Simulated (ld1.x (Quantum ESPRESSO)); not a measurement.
# Pseudopotential generation for samarium: RRKJ, PBE, part 2 of 2

Do these settings give a usable potential? It is generated, then checked for transferability, scattering, ghosts and hardness.

ld1.x (Quantum ESPRESSO) 7.5; PBE, scalar-relativistic. The steps go on from the part before.

## (3) Testing the new file in other configurations

Contents of Sm.test.in:

```
 &input
   title='Sm', zed=62., rel=1, dft='PBE', iswitch=2,
   config='[Xe] 4f6 5d0.5 6s1.5 6p0'
 /
 &test
   file_pseudo='Sm.UPF', nconf=8,
   configts(1)='4f6 5d0.5 6s1.5 6p0',
   configts(2)='4f6 5d0 6s2 6p0',
   configts(3)='4f6 5d0 6s1 6p0',
   configts(4)='4f6 5d0 6s0 6p0',
   configts(5)='4f6 5d0 6s1.5 6p0',
   configts(6)='4f5 5d0 6s2 6p0',
   configts(7)='4f6 5d0 6s1 6p1',
   configts(8)='4f6 5d0 6s0 6p2'
 /
```

Started as:

```
$ ld1.x < Sm.test.in > Sm.test.out
```

Sm.test.out, the pseudopotential blocks, each with the warnings that came before it:

```text
     Warning: n=4, l=3 expected 0 nodes, found 1
     ---------------------- Testing the pseudopotential ----------------------

     Sm
     scalar relativistic calculation

     atomic number is 62.00   valence charge is  8.00
     dft =PBE   lsd =0 sic =0 latt =0  beta=0.20 tr2=1.0E-14
     mesh =1259 r(mesh) =  99.27220 xmin = -7.00 dx = 0.01250

     n l     nl             e AE (Ry)        e PS (Ry)    De AE-PS (Ry)
     4 3     4F   1( 6.00)       -0.13947       -0.13947        0.00000
     3 2     5D   1( 0.50)       -0.09997       -0.09997       -0.00000
     1 0     6S   1( 1.50)       -0.24803       -0.24803        0.00000
     2 1     6P   1( 0.00)       -0.08183       -0.08183       -0.00000

     eps = 8.0E-15  iter = 31

     Etot =  -20854.360837 Ry,  -10427.180418 Ha, -283738.033819 eV
     Etotps =  -127.828325 Ry,     -63.914163 Ha,   -1739.192969 eV

     Ekin =     167.418455 Ry,      83.709227 Ha,    2277.844118 eV
     Encl =     -56.938454 Ry,     -28.469227 Ha,    -774.687138 eV
     Ehrt =      40.848023 Ry,      20.424011 Ha,     555.765665 eV
     Ecxc =    -104.706090 Ry,     -52.353045 Ha,   -1424.598933 eV
     (Ecc =     -86.376483 Ry,     -43.188242 Ha,   -1175.211923 eV)
     Epseu=    -174.450258 Ry,     -87.225129 Ha,   -2373.516680 eV

     ---------------------- End of pseudopotential test ----------------------

     ---------------------- Testing the pseudopotential ----------------------

     Sm
     scalar relativistic calculation

     atomic number is 62.00   valence charge is  8.00
     dft =PBE   lsd =0 sic =0 latt =0  beta=0.20 tr2=1.0E-14
     mesh =1259 r(mesh) =  99.27220 xmin = -7.00 dx = 0.01250

     n l     nl             e AE (Ry)        e PS (Ry)    De AE-PS (Ry)
     4 3     4F   1( 6.00)       -0.18154       -0.19011        0.00856  !
     3 2     5D   1( 0.00)       -0.12361       -0.12490        0.00129
     1 0     6S   1( 2.00)       -0.26329       -0.26317       -0.00011
     2 1     6P   1( 0.00)       -0.08879       -0.08812       -0.00067

     eps = 7.5E-15  iter = 12

     Etot =  -20854.432852 Ry,  -10427.216426 Ha, -283739.013644 eV
     Etotps =  -127.900050 Ry,     -63.950025 Ha,   -1740.168835 eV
     dEtot_ae =      -0.072016 Ry
     dEtot_ps =      -0.071725 Ry,   Delta E=      -0.000291 Ry

     Ekin =     167.413053 Ry,      83.706527 Ha,    2277.770630 eV
     Encl =     -56.726488 Ry,     -28.363244 Ha,    -771.803189 eV
     Ehrt =      40.517625 Ry,      20.258812 Ha,     551.270368 eV
     Ecxc =    -104.654848 Ry,     -52.327424 Ha,   -1423.901747 eV
     (Ecc =     -86.376483 Ry,     -43.188242 Ha,   -1175.211923 eV)
     Epseu=    -174.449392 Ry,     -87.224696 Ha,   -2373.504897 eV

     ---------------------- End of pseudopotential test ----------------------

     ---------------------- Testing the pseudopotential ----------------------

     Sm
     scalar relativistic calculation

     atomic number is 62.00   valence charge is  8.00
     dft =PBE   lsd =0 sic =0 latt =0  beta=0.20 tr2=1.0E-14
     mesh =1259 r(mesh) =  99.27220 xmin = -7.00 dx = 0.01250

     n l     nl             e AE (Ry)        e PS (Ry)    De AE-PS (Ry)
     4 3     4F   1( 6.00)       -0.62951       -0.63586        0.00635  !
     3 2     5D   1( 0.00)       -0.52929       -0.53234        0.00305
     1 0     6S   1( 1.00)       -0.61881       -0.62042        0.00161
     2 1     6P   1( 0.00)       -0.39011       -0.38990       -0.00021

     eps = 2.8E-15  iter = 12

     Etot =  -20853.995804 Ry,  -10426.997902 Ha, -283733.067302 eV
     Etotps =  -127.462368 Ry,     -63.731184 Ha,   -1734.213866 eV
     dEtot_ae =       0.365032 Ry
     dEtot_ps =       0.365957 Ry,   Delta E=      -0.000925 Ry

     Ekin =     167.814525 Ry,      83.907262 Ha,    2283.232925 eV
     Encl =     -53.126570 Ry,     -26.563285 Ha,    -722.823808 eV
     Ehrt =      37.238207 Ry,      18.619104 Ha,     506.651618 eV
     Ecxc =    -104.397808 Ry,     -52.198904 Ha,   -1420.404539 eV
     (Ecc =     -86.376483 Ry,     -43.188242 Ha,   -1175.211923 eV)
     Epseu=    -174.990722 Ry,     -87.495361 Ha,   -2380.870061 eV

     ---------------------- End of pseudopotential test ----------------------

     ---------------------- Testing the pseudopotential ----------------------

     Sm
     scalar relativistic calculation

     atomic number is 62.00   valence charge is  8.00
     dft =PBE   lsd =0 sic =0 latt =0  beta=0.20 tr2=1.0E-14
     mesh =1259 r(mesh) =  99.27220 xmin = -7.00 dx = 0.01250

     n l     nl             e AE (Ry)        e PS (Ry)    De AE-PS (Ry)
     4 3     4F   1( 6.00)       -1.15469       -1.16886        0.01417  !
     3 2     5D   1( 0.00)       -1.00111       -1.01188        0.01077  !
     1 0     6S   1( 0.00)       -1.01278       -1.02355        0.01077  !
     2 1     6P   1( 0.00)       -0.72086       -0.72891        0.00805  !

     eps = 1.1E-15  iter = 10

     Etot =  -20853.180749 Ry,  -10426.590375 Ha, -283721.977913 eV
     Etotps =  -126.642341 Ry,     -63.321171 Ha,   -1723.056828 eV
     dEtot_ae =       1.180087 Ry
     dEtot_ps =       1.185984 Ry,   Delta E=      -0.005897 Ry

     Ekin =     168.346685 Ry,      84.173342 Ha,    2290.473330 eV
     Encl =     -48.925686 Ry,     -24.462843 Ha,    -665.667869 eV
     Ehrt =      33.799640 Ry,      16.899820 Ha,     459.867530 eV
     Ecxc =    -104.112944 Ry,     -52.056472 Ha,   -1416.528767 eV
     (Ecc =     -86.376483 Ry,     -43.188242 Ha,   -1175.211923 eV)
     Epseu=    -175.750036 Ry,     -87.875018 Ha,   -2391.201051 eV

     ---------------------- End of pseudopotential test ----------------------

     BEWARE! Errors in PS-KS equations
     ---------------------- Testing the pseudopotential ----------------------

     Sm
     scalar relativistic calculation

     atomic number is 62.00   valence charge is  8.00
     dft =PBE   lsd =0 sic =0 latt =0  beta=0.20 tr2=1.0E-14
     mesh =1259 r(mesh) =  99.27220 xmin = -7.00 dx = 0.01250

     n l     nl             e AE (Ry)        e PS (Ry)    De AE-PS (Ry)
     4 3     4F   1( 6.00)       -0.39482       -0.40164        0.00683  !
     3 2     5D   1( 0.00)       -0.31702       -0.31879        0.00177
     1 0     6S   1( 1.50)       -0.43533       -0.43565        0.00033
     2 1     6P   1( 0.00)       -0.23328       -0.23252       -0.00076

     eps = 8.9E-16  iter = 12

     Etot =  -20854.258804 Ry,  -10427.129402 Ha, -283736.645597 eV
     Etotps =  -127.725897 Ry,     -63.862948 Ha,   -1737.799358 eV
     dEtot_ae =       0.102032 Ry
     dEtot_ps =       0.102429 Ry,   Delta E=      -0.000396 Ry

     Ekin =     167.597727 Ry,      83.798863 Ha,    2280.283239 eV
     Encl =     -55.010009 Ry,     -27.505005 Ha,    -748.449303 eV
     Ehrt =      38.909057 Ry,      19.454529 Ha,     529.384690 eV
     Ecxc =    -104.530209 Ry,     -52.265104 Ha,   -1422.205941 eV
     (Ecc =     -86.376483 Ry,     -43.188242 Ha,   -1175.211923 eV)
     Epseu=    -174.692463 Ry,     -87.346232 Ha,   -2376.812043 eV

     ---------------------- End of pseudopotential test ----------------------

     ---------------------- Testing the pseudopotential ----------------------

     Sm
     scalar relativistic calculation

     atomic number is 62.00   valence charge is  8.00
     dft =PBE   lsd =0 sic =0 latt =0  beta=0.20 tr2=1.0E-14
     mesh =1259 r(mesh) =  99.27220 xmin = -7.00 dx = 0.01250

     n l     nl             e AE (Ry)        e PS (Ry)    De AE-PS (Ry)
     4 3     4F   1( 5.00)       -1.21178       -1.53508        0.32330  !
     3 2     5D   1( 0.00)       -0.73509       -0.76684        0.03175  !
     1 0     6S   1( 2.00)       -0.73131       -0.73289        0.00158
     2 1     6P   1( 0.00)       -0.46341       -0.45039       -0.01302  !

     eps = 1.6E-15  iter = 14

     Etot =  -20853.758828 Ry,  -10426.879414 Ha, -283729.843072 eV
     Etotps =  -127.069821 Ry,     -63.534911 Ha,   -1728.872990 eV
     dEtot_ae =       0.602009 Ry
     dEtot_ps =       0.758504 Ry,   Delta E=      -0.156496 Ry

     Ekin =     148.605130 Ry,      74.302565 Ha,    2021.875790 eV
     Encl =     -50.609745 Ry,     -25.304872 Ha,    -688.580658 eV
     Ehrt =      32.087691 Ry,      16.043846 Ha,     436.575279 eV
     Ecxc =    -102.598126 Ry,     -51.299063 Ha,   -1395.918622 eV
     (Ecc =     -86.376483 Ry,     -43.188242 Ha,   -1175.211923 eV)
     Epseu=    -154.554771 Ry,     -77.277385 Ha,   -2102.824780 eV

     ---------------------- End of pseudopotential test ----------------------

     ---------------------- Testing the pseudopotential ----------------------

     Sm
     scalar relativistic calculation

     atomic number is 62.00   valence charge is  8.00
     dft =PBE   lsd =0 sic =0 latt =0  beta=0.20 tr2=1.0E-14
     mesh =1259 r(mesh) =  99.27220 xmin = -7.00 dx = 0.01250

     n l     nl             e AE (Ry)        e PS (Ry)    De AE-PS (Ry)
     4 3     4F   1( 6.00)       -0.27499       -0.28867        0.01368  !
     3 2     5D   1( 0.00)       -0.19437       -0.19882        0.00445
     1 0     6S   1( 1.00)       -0.31544       -0.31667        0.00123
     2 1     6P   1( 1.00)       -0.13114       -0.13032       -0.00082

     eps = 1.3E-15  iter = 15

     Etot =  -20854.253460 Ry,  -10427.126730 Ha, -283736.572888 eV
     Etotps =  -127.719328 Ry,     -63.859664 Ha,   -1737.709981 eV
     dEtot_ae =       0.107376 Ry
     dEtot_ps =       0.108998 Ry,   Delta E=      -0.001621 Ry

     Ekin =     167.826918 Ry,      83.913459 Ha,    2283.401545 eV
     Encl =     -55.956182 Ry,     -27.978091 Ha,    -761.322638 eV
     Ehrt =      39.812269 Ry,      19.906134 Ha,     541.673515 eV
     Ecxc =    -104.581055 Ry,     -52.290528 Ha,   -1422.897741 eV
     (Ecc =     -86.376483 Ry,     -43.188242 Ha,   -1175.211923 eV)
     Epseu=    -174.821278 Ry,     -87.410639 Ha,   -2378.564661 eV

     ---------------------- End of pseudopotential test ----------------------

     ---------------------- Testing the pseudopotential ----------------------

     Sm
     scalar relativistic calculation

     atomic number is 62.00   valence charge is  8.00
     dft =PBE   lsd =0 sic =0 latt =0  beta=0.20 tr2=1.0E-14
     mesh =1259 r(mesh) =  99.27220 xmin = -7.00 dx = 0.01250

     n l     nl             e AE (Ry)        e PS (Ry)    De AE-PS (Ry)
     4 3     4F   1( 6.00)       -0.36093       -0.38315        0.02223  !
     3 2     5D   1( 0.00)       -0.25818       -0.26733        0.00915  !
     1 0     6S   1( 0.00)       -0.35918       -0.36254        0.00336
     2 1     6P   1( 2.00)       -0.16584       -0.16520       -0.00064

     eps = 3.1E-15  iter = 14

     Etot =  -20854.064764 Ry,  -10427.032382 Ha, -283734.005545 eV
     Etotps =  -127.527574 Ry,     -63.763787 Ha,   -1735.101033 eV
     dEtot_ae =       0.296073 Ry
     dEtot_ps =       0.300752 Ry,   Delta E=      -0.004679 Ry

     Ekin =     168.258419 Ry,      84.129209 Ha,    2289.272408 eV
     Encl =     -55.247573 Ry,     -27.623786 Ha,    -751.681518 eV
     Ehrt =      39.168840 Ry,      19.584420 Ha,     532.919215 eV
     Ecxc =    -104.521947 Ry,     -52.260973 Ha,   -1422.093533 eV
     (Ecc =     -86.376483 Ry,     -43.188242 Ha,   -1175.211923 eV)
     Epseu=    -175.185313 Ry,     -87.592656 Ha,   -2383.517605 eV

     ---------------------- End of pseudopotential test ----------------------
```

1 test gave no usable energy difference (4f6 5d0 6s1.5 6p0).

The tests as a table, with energies relative to 4f6 5d0.5 6s1.5 6p0.

```csv
valence configuration,charge,ΔE all-electron (eV),error AE − PS (meV)
4f6 5d0 6s2 6p0,0,-0.980,-4.0
4f6 5d0 6s1 6p0,+1,4.967,-13
4f6 5d0 6s0 6p0,+2,16.056,-80
4f5 5d0 6s2 6p0,+1,8.191,-2129
4f6 5d0 6s1 6p1,0,1.461,-22
4f6 5d0 6s0 6p2,0,4.028,-64
```

## (4) Logarithmic derivatives

Taken from the files of the generation run. The phase is arctan(r·u′/u) with u = r·R, unwrapped, with energies in Ry. A pole is an energy at which the radial function vanishes at the test radius. The pseudo phase is shifted by a multiple of π to meet the all-electron one at the reference energy. Levels narrower than the energy grid can be missing from the poles. The last column is the largest difference on the grid between −1 and +1 Ry.

| channel | radius (bohr) | reference (Ry) | poles AE | poles PS | window around the reference with phases within 0.05 rad (Ry) | largest difference near zero (rad) |
| --- | --- | --- | --- | --- | --- | --- |
| s | 4.56 | -0.25 | 0.26, 3.04 | 0.25, 2.26, 4.56 | below 0.8 | 0.057 |
| p | 4.56 | -0.08 | -1.67, 0.83, 3.81 | 0.76, 3.05 | -1.6 to 1.1 | 0.027 |
| d | 4.56 | -0.10 | 0.07, 1.96 | 0.07, 2.31 | below 0.5 | 0.527 |
| f | 4.56 | -0.14 | -0.13, 1.48, 3.80 | -0.12, 1.92 | below 0.3 | 0.445 |

Phases (rad) along the scan:

| E (Ry) | d AE | d PS | p AE | p PS |
| --- | --- | --- | --- | --- |
| -2.00 | 1.413 | 1.413 | 1.400 | -1.738 |
| -1.52 | 1.389 | 1.389 | -1.754 | -1.766 |
| -1.04 | 1.347 | 1.347 | -1.813 | -1.817 |
| -0.56 | 1.243 | 1.244 | -1.937 | -1.940 |
| -0.08 | -1.030 | -1.030 | -2.731 | -2.731 |
| 0.40 | -1.874 | -1.849 | -4.505 | -4.519 |
| 0.88 | -3.478 | -2.951 | -4.727 | -4.755 |
| 1.36 | -4.535 | -4.441 | -4.853 | -4.950 |
| 1.84 | -4.688 | -4.634 | -5.129 | -6.740 |
| 2.32 | -4.775 | -4.714 | -7.217 | -7.695 |
| 2.80 | -4.888 | -4.773 | -7.694 | -7.817 |
| 3.28 | -5.421 | -4.843 | -7.796 | -7.885 |
| 3.76 | -7.531 | -4.996 | -7.849 | -7.965 |
| 4.24 | -7.744 | -6.160 | -7.893 | -8.244 |
| 4.72 | -7.812 | -7.566 | -7.944 | -10.666 |

## (5) Cutoff and ghost test in a Bessel basis

A separate test, outside the generator: the pseudo-atom's Hamiltonian at the reference potential is diagonalised in spherical Bessel functions j_l(qr) that vanish at 20 bohr, with q² up to the cutoff.

All-electron valence levels (Ry): 6p -0.0818, 5d -0.1000, 4f -0.1395, 6s -0.2480. The lowest levels of each channel (Ry) by cutoff; the last column sums, over occupied levels, occupation times the distance from the level at 400 Ry. A positive value at high cutoff is not a bound level.

| cutoff (Ry) | p #1 | d #1 | f #1 | s #1 | Σ f·Δε (mRy) |
| --- | --- | --- | --- | --- | --- |
| 8 | -0.0817 | -0.0885 | 0.0876 | -0.2478 | 1369.3 |
| 18 | -0.0817 | -0.1000 | 0.0876 | -0.2480 | 1363.2 |
| 35 | -0.0817 | -0.1000 | 0.0876 | -0.2480 | 1363.2 |
| 55 | -0.0817 | -0.1000 | 0.0876 | -0.2480 | 1363.2 |
| 90 | -0.0817 | -0.1000 | 0.0876 | -0.2480 | 1363.1 |
| 140 | -0.0817 | -0.1000 | 0.0876 | -0.2480 | 1362.9 |
| 230 | -0.0817 | -0.1000 | -0.1325 | -0.2480 | 42.8 |
| 260 | -0.0817 | -0.1000 | -0.1388 | -0.2480 | 4.5 |
| 400 | -0.0817 | -0.1000 | -0.1396 | -0.2480 | 0.0 |

The sum stays within 10 mRy from 260 Ry and within 1 mRy only somewhere over 300 Ry. The sum leaves out empty levels, which can need more. Ghost test: no level below the all-electron spectrum of its channel (p, d, f, s tested).

## (6) Summary of results

This closing draws on all 2 parts.

| quantity | value |
| --- | --- |
| cutoffs for 10 and 1 mRy, occupied levels | 260 Ry and over 300 Ry |
| bound ghosts | none found |
| largest test error (AE − PS) | -2129 meV, for 4f5 5d0 6s2 6p0 (1 test unsolved) |
| largest phase difference near zero energy, channels read | 0.527 rad |

**Reading.** By total energies transferability is poor: the largest error is 2129 meV on 8.2 eV, for 4f5 5d0 6s2 6p0. The potential is very hard: the looser tolerance needs 260 Ry. The tighter tolerance needs over 300 Ry, and converged work needs a cutoff nearer that. The slowest occupied level is 4f: taken alone it needs 260 Ry to come within 1 mRy, against 12 Ry for 5d. It is free of bound ghosts as far as tested. Near zero energy the largest phase difference among the channels read is 0.53 rad, in the d channel.

The run behind this needed 2.4 s (wall time) on one thread of Intel Xeon 6975P-C. The machine was shared, so the time is rough.
